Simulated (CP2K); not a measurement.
# PM6 run of CH6SSi2 (SMILES [SiH3][SiH2]C=S), part 2 of 2

CP2K 2026.2. The steps go on from the part before.

## Step 3: The doublet anion

The input, calc.inp:

```
&FORCE_EVAL
    METHOD Quickstep
    &DFT
        CHARGE -1
        MULTIPLICITY 2
        LSD T
        &QS
            METHOD PM6
            EPS_DEFAULT 1.0E-10
            &SE
                &COULOMB
                    CUTOFF [angstrom] 50
                    RC_RANGE [angstrom] 0
                &END COULOMB
                &EXCHANGE
                    CUTOFF [angstrom] 50
                    RC_RANGE [angstrom] 0
                &END EXCHANGE
            &END SE
        &END QS
        &POISSON
            PERIODIC NONE
            POISSON_SOLVER ANALYTIC
        &END POISSON
        &SCF
            SCF_GUESS ATOMIC
            EPS_SCF 1.0E-06
            MAX_SCF 40
            &OT
                MINIMIZER CG
                PRECONDITIONER FULL_SINGLE_INVERSE
            &END OT
            &OUTER_SCF
                EPS_SCF 1.0E-06
                MAX_SCF 10
            &END OUTER_SCF
        &END SCF
        ! extra output
        &PRINT
            &MOMENTS
                PERIODIC F
                REFERENCE COM
                MAX_MOMENT 1
            &END MOMENTS
            &MO_CUBES
                NLUMO 1
                NHOMO -1
                WRITE_CUBE F
            &END MO_CUBES
            &HIRSHFELD OFF
            &END HIRSHFELD
        &END PRINT
    &END DFT
    ! atoms, cell and kinds
    &SUBSYS
        &CELL
            ABC 17.5 16 16.4
            PERIODIC NONE
        &END CELL
        &COORD
            Si    -1.266160     0.574530    -0.906590
            Si    -0.094710    -0.561900     0.744180
            C      1.730160    -0.126780     0.551570
            S      2.771730    -0.988040    -0.347230
            H     -0.882530     0.144230    -2.251390
            H     -1.050190     2.021670    -0.831130
            H     -2.702040     0.335160    -0.748850
            H     -0.187440    -2.020220     0.664220
            H     -0.432170    -0.161520     2.117060
            H      2.113360     0.782870     1.008150
        &END COORD
        &TOPOLOGY
            &CENTER_COORDINATES
            &END CENTER_COORDINATES
        &END TOPOLOGY
    &END SUBSYS
    &PRINT
        &FORCES ON
        &END FORCES
    &END PRINT
&END FORCE_EVAL

&GLOBAL
    PROJECT_NAME calc
    RUN_TYPE ENERGY_FORCE
    PRINT_LEVEL MEDIUM
&END GLOBAL
```

Run with:

```bash
$ OMP_NUM_THREADS=1 cp2k.psmp -i calc.inp > calc.out 2>&1
```

What it wrote:

```text
CP2K| version string:                                       CP2K version 2026.2
 CP2K| Input file name                                                  calc.inp

 GLOBAL| Basis set file name                                           BASIS_SET
 GLOBAL| Potential file name                                           POTENTIAL
 GLOBAL| Coordinate file name                                      __STD_INPUT__
 GLOBAL| Method name                                                        CP2K
 GLOBAL| Project name                                                       calc
 GLOBAL| Run type                                                   ENERGY_FORCE
 GLOBAL| FFT library                                                       FFTW3
 GLOBAL| Diagonalization library                                       ScaLAPACK
 GLOBAL| Global print level                                               MEDIUM
 GLOBAL| Total number of message passing processes                             1
 GLOBAL| Number of threads for this process                                    1
 GLOBAL| CPU model name                                                  UNKNOWN

 CELL| Volume [angstrom^3]:                                          4592.000000
 CELL| Vector a [angstrom]:      17.500     0.000     0.000   |a| =    17.500000
 CELL| Vector b [angstrom]:       0.000    16.000     0.000   |b| =    16.000000
 CELL| Vector c [angstrom]:       0.000     0.000    16.400   |c| =    16.400000
 CELL| Angle (b,c), alpha [degree]:                                    90.000000
 CELL| Angle (a,c), beta  [degree]:                                    90.000000
 CELL| Angle (a,b), gamma [degree]:                                    90.000000
 CELL| Numerically orthorhombic:                                             YES
 CELL| Periodicity                                                          NONE

 GENERATE|  Preliminary Number of Bonds generated:                             0
 GENERATE|  Achieved consistency in connectivity generation.

                                   2008 - 2015

 SEMIEMPIRICAL|                             Coulomb Integral cutoff/taper values
 SEMIEMPIRICAL| Cutoff [a.u.]                                             94.486
 SEMIEMPIRICAL| Taper  [a.u.]                                             94.486
 SEMIEMPIRICAL| Range  [a.u.]                                              0.000

 SEMIEMPIRICAL|                            Exchange Integral cutoff/taper values
 SEMIEMPIRICAL| Cutoff [a.u.]                                             94.486
 SEMIEMPIRICAL| Taper  [a.u.]                                             94.486
 SEMIEMPIRICAL| Range  [a.u.]                                              0.000

 ATOMIC KIND INFORMATION

  1. Atomic kind: Si                                    Number of atoms:       2

     Orbital Basis Set                                            Silicon_STO-6G

       Number of orbital shell sets:                                           3
       Number of orbital shells:                                               3
       Number of primitive Cartesian functions:                               18
       Number of Cartesian basis functions:                                   10
       Number of spherical basis functions:                                    9
       Norm type:                                                              2

     AE Potential information for                                        Silicon
       Gaussian exponent of the core charge distribution:               1.623245
       Electronic configuration (s p d ...):                       2   2   0   0

  2. Atomic kind: C                                     Number of atoms:       1

     Orbital Basis Set                                             Carbon_STO-6G

       Number of orbital shell sets:                                           2
       Number of orbital shells:                                               2
       Number of primitive Cartesian functions:                               12
       Number of Cartesian basis functions:                                    4
       Number of spherical basis functions:                                    4
       Norm type:                                                              2

     AE Potential information for                                         Carbon
       Gaussian exponent of the core charge distribution:               3.373250
       Electronic configuration (s p d ...):                       2   2   0   0

  3. Atomic kind: S                                     Number of atoms:       1

     Orbital Basis Set                                             Sulfur_STO-6G

       Number of orbital shell sets:                                           3
       Number of orbital shells:                                               3
       Number of primitive Cartesian functions:                               18
       Number of Cartesian basis functions:                                   10
       Number of spherical basis functions:                                    9
       Norm type:                                                              2

     AE Potential information for                                         Sulfur
       Gaussian exponent of the core charge distribution:               1.922338
       Electronic configuration (s p d ...):                       2   4   0   0

  4. Atomic kind: H                                     Number of atoms:       6

     Orbital Basis Set                                           Hydrogen_STO-6G

       Number of orbital shell sets:                                           1
       Number of orbital shells:                                               1
       Number of primitive Cartesian functions:                                6
       Number of Cartesian basis functions:                                    1
       Number of spherical basis functions:                                    1
       Norm type:                                                              2

     AE Potential information for                                       Hydrogen
       Gaussian exponent of the core charge distribution:              12.500000
       Electronic configuration (s p d ...):                       1   0   0   0

 MOLECULE KIND INFORMATION

 All atoms are their own molecule, skipping detailed information

 TOTAL NUMBERS AND MAXIMUM NUMBERS

  Total number of            - Atomic kinds:                                   4
                             - Atoms:                                         10
                             - Shell sets:                                    17
                             - Shells:                                        17
                             - Primitive Cartesian functions:                102
                             - Cartesian basis functions:                     40
                             - Spherical basis functions:                     37

  Maximum angular momentum of the orbital basis functions:                     2

 MODULE QUICKSTEP: ATOMIC COORDINATES IN ANGSTROM

   Atom Kind Element         X             Y             Z       Z(eff)     Mass
      1    1 Si   14      7.448995      8.573805      7.360575   4.0000  28.0855
      2    1 Si   14      8.620445      7.437375      9.011345   4.0000  28.0855
      3    2 C     6     10.445315      7.872495      8.818735   4.0000  12.0107
[... 6 lines of this table left out ...]
     10    4 H     1     10.828515      8.782145      9.275315   1.0000   1.0079

 SCF PARAMETERS         Density guess:                                    ATOMIC
                        --------------------------------------------------------
                        max_scf:                                              40
                        max_scf_history:                                       0
                        max_diis:                                              4
                        --------------------------------------------------------
                        eps_scf:                                        1.00E-06
                        eps_scf_history:                                0.00E+00
                        eps_diis:                                       0.00E+00
                        eps_eigval:                                     1.00E-05
                        --------------------------------------------------------
                        level_shift [a.u.]:                             0.000000
                        --------------------------------------------------------
                        Outer loop SCF in use
                        No variables optimised in outer loop
                        eps_scf                                         1.00E-06
                        max_scf                                               10
                        No outer loop optimization
                        step_size                                       5.00E-01

 PW_GRID| Information for grid number                                          1
 PW_GRID| Cutoff [a.u.]                                                      1.0
 PW_GRID| spherical cutoff:                                                   NO
 PW_GRID|   Bounds   1             -7       7                Points:          15
 PW_GRID|   Bounds   2             -7       7                Points:          15
 PW_GRID|   Bounds   3             -7       7                Points:          15
 PW_GRID| Volume element (a.u.^3)   9.182         Volume (a.u.^3)     30988.3524
 PW_GRID| Grid span                                                    FULLSPACE

 POISSON| Solver                                                        ANALYTIC
 POISSON| Periodicity                                                       NONE

 Extrapolation method: initial_guess

 Spin 1

 Number of electrons:                                                         13
 Number of occupied orbitals:                                                 13
 Number of molecular orbitals:                                                13

 Spin 2

 Number of electrons:                                                         12
 Number of occupied orbitals:                                                 12
 Number of molecular orbitals:                                                12

 Number of orbital functions:                                                 37
 Number of independent orbital functions:                                     37

 SCF WAVEFUNCTION OPTIMIZATION

  ----------------------------------- OT ---------------------------------------
  Minimizer      : CG                  : conjugate gradient
  Preconditioner : FULL_SINGLE_INVERSE : inversion of
                                         H + eS - 2*(Sc)(c^T*H*c+const)(Sc)^T
  Precond_solver : DEFAULT
  Line search    : 2PNT                : 2 energies, one gradient
  stepsize       :    0.08000000                  energy_gap     :    0.08000000
  eps_taylor     :   0.10000E-15                  max_taylor     :             4
  ----------------------------------- OT ---------------------------------------

  Step     Update method      Time    Convergence         Total energy    Change
  ------------------------------------------------------------------------------
     1 OT CG       0.80E-01    0.0     0.11223845       -15.2699213316 -1.53E+01
     - OT LS       0.30E+00    0.0                      -16.0790156993
     2 OT CG       0.30E+00    0.0     0.10582274       -16.2027089414 -9.33E-01
[... 75 lines of this table left out ...]
    40 OT CG       0.55E+00    0.0     0.00597405       -19.1676095614 -9.41E-03

  Leaving inner SCF loop after reaching    40 steps.

  Core-core repulsion energy [eV]:                           1107.79296028262183
  Core Hamiltonian energy [eV]:                              -803.57735452340887
  Two-electron integral energy [eV]:                        -1651.58557429534267
  Electronic energy [eV]:                                   -1629.37014167108032

  Total energy [eV]:                                         -521.57718138845837

  Atomic reference energy [eV]:                               524.52935803235482
  Heat of formation [kcal/mol]:                                68.07881609866220

  outer SCF iter =    1 RMS gradient =   0.60E-02 energy =        -19.1676095614

  ----------------------------------- OT ---------------------------------------
  Minimizer      : CG                  : conjugate gradient
  Preconditioner : FULL_SINGLE_INVERSE : inversion of
                                         H + eS - 2*(Sc)(c^T*H*c+const)(Sc)^T
  Precond_solver : DEFAULT
  Line search    : 2PNT                : 2 energies, one gradient
  stepsize       :    0.08000000                  energy_gap     :    0.08000000
  eps_taylor     :   0.10000E-15                  max_taylor     :             4
  ----------------------------------- OT ---------------------------------------

  Step     Update method      Time    Convergence         Total energy    Change
  ------------------------------------------------------------------------------
     1 OT CG       0.80E-01    0.0     0.01879735       -19.1768560225 -9.25E-03
     - OT LS       0.32E+00    0.0                      -19.2006065911
     2 OT CG       0.32E+00    0.0     0.00937058       -19.2419397122 -6.51E-02
[... 47 lines of this table left out ...]
    26 OT CG       0.43E+00    0.0     0.00000089       -19.2778520452 -3.46E-10

  *** SCF run converged in    26 steps ***

  Core-core repulsion energy [eV]:                           1107.79296028262183
  Core Hamiltonian energy [eV]:                              -804.82930304081106
  Two-electron integral energy [eV]:                        -1655.08137834959689
  Electronic energy [eV]:                                   -1632.36999221560950

  Total energy [eV]:                                         -524.57703193298767

  Atomic reference energy [eV]:                               524.52935803235482
  Heat of formation [kcal/mol]:                                -1.09938635297948

  outer SCF iter =    2 RMS gradient =   0.89E-06 energy =        -19.2778520452
  outer SCF loop converged in   2 iterations or  130 steps

 POPULATION ANALYSIS

 # Atom  Element  Kind  Atomic population (alpha,beta)   Net charge  Spin moment
      1     Si       1           2.035031     2.013979    -0.049011     0.021052
      2     Si       1           2.012776     1.982441     0.004783     0.030335
      3     C        2           2.513048     1.963271    -0.476320     0.549777
[... 6 lines of this table left out ...]
     10     H        4           0.419368     0.438624     0.142008    -0.019256
 # Total charge and spin        13.000000    12.000000    -1.000000

 SE_DIPOLE| Dipole type                                             non-periodic
 SE_DIPOLE| Moment [a.u.]           2.58978018      -0.89943252      -0.14292024
 SE_DIPOLE| Moment [Debye]          6.58256401      -2.28612922      -0.36326699
 SE_DIPOLE| Derivative [a.u.]       0.00000000       0.00000000       0.00000000

 *** WARNING in qs_scf_post_se.F:140 :: Printing of MO cube files not ***
 *** implemented for Semi-Empirical method.                           ***

 ENERGY| Total FORCE_EVAL ( QS ) energy [hartree]            -19.277852045410121

 FORCES| Atomic forces [hartree/bohr]
 FORCES|   Atom     x               y               z               |f|
 FORCES|      1  1.89016589E-02 -2.22359324E-02  3.23095916E-02   4.35387082E-02
 FORCES|      2  4.72220007E-02  2.29156708E-02 -2.38564962E-02   5.76556825E-02
 FORCES|      3 -4.39343732E-02  1.22513012E-02  1.33053760E-02   4.75116466E-02
[... 7 lines of this table left out ...]
 FORCES| Sum     4.57966998E-16  2.78423118E-16  4.37150316E-16
 FORCES| Total atomic force                                       6.91631117E-16

 MEMORY| Estimated peak process memory [MiB]                                 140

 -------------------------------------------------------------------------------
 ----                             MULTIGRID INFO                            ----
 -------------------------------------------------------------------------------
 total grid count     :          2970              cutoff [a.u.]            1.00

 -------------------------------------------------------------------------------
 -                                                                             -
 -                                T I M I N G                                  -
 -                                                                             -
 -------------------------------------------------------------------------------
 SUBROUTINE                       CALLS  ASD         SELF TIME        TOTAL TIME
                                MAXIMUM       AVERAGE  MAXIMUM  AVERAGE  MAXIMUM
 CP2K                                 1  1.0    0.002    0.002    1.041    1.041
 qs_forces                            1  2.0    0.000    0.000    1.035    1.035
 qs_energies                          1  3.0    0.000    0.000    1.031    1.031
 scf_env_do_scf                       1  4.0    0.000    0.000    1.027    1.027
 scf_env_do_scf_inner_loop          130  5.0    0.006    0.006    1.009    1.009
 qs_scf_new_mos                     130  6.0    0.000    0.000    0.885    0.885
 qs_scf_loop_do_ot                  130  7.0    0.001    0.001    0.885    0.885
 ot_scf_mini                        130  8.0    0.001    0.001    0.822    0.822
 dbcsr_multiply_generic            3567 11.0    0.047    0.047    0.740    0.740
 ot_mini                            130  9.0    0.000    0.000    0.401    0.401
 qs_ot_get_derivative               132 10.0    0.000    0.000    0.358    0.358
 make_m2s                          7134 12.0    0.023    0.023    0.316    0.316
 qs_ot_get_p                        264  9.0    0.001    0.001    0.311    0.311
 qs_ot_get_derivative_diag          126 11.0    0.001    0.001    0.267    0.267
 multiply_cannon                   3567 12.0    0.117    0.117    0.198    0.198
 -------------------------------------------------------------------------------

 -------------------------------------------------------------------------------
```

Wall time 1.2 s (1 thread of Arm Neoverse V2, shared host).

## Step 4: Outcome

The summary covers parts 1 to 2.

At PM6:

| quantity | value |
| --- | --- |
| singlet CH6SSi2: total energy | -19.20297 Eh |
| singlet CH6SSi2: dipole moment | 1.75 D |
| singlet CH6SSi2: HOMO energy | -8.55 eV |
| singlet CH6SSi2: heat of formation at this unrelaxed shape | 45.9 kcal/mol |
| singlet CH6SSi2: largest force on an atom | 1.643 eV/Å |
| doublet anion: total energy | -19.27785 Eh |
| doublet anion: heat of formation at this unrelaxed shape | -1.1 kcal/mol |
| doublet anion: largest force on an atom | 2.965 eV/Å |
| vertical electron affinity (to the doublet anion) | 2.038 eV |

At fixed nuclei the extra electron is bound by 2.04 eV (47 kcal/mol). The largest force (singlet CH6SSi2) is 1.64 eV/Å: the shape isn't a stationary point for this species at this level. A minimal valence basis can't be trusted even for the sign of an electron affinity.
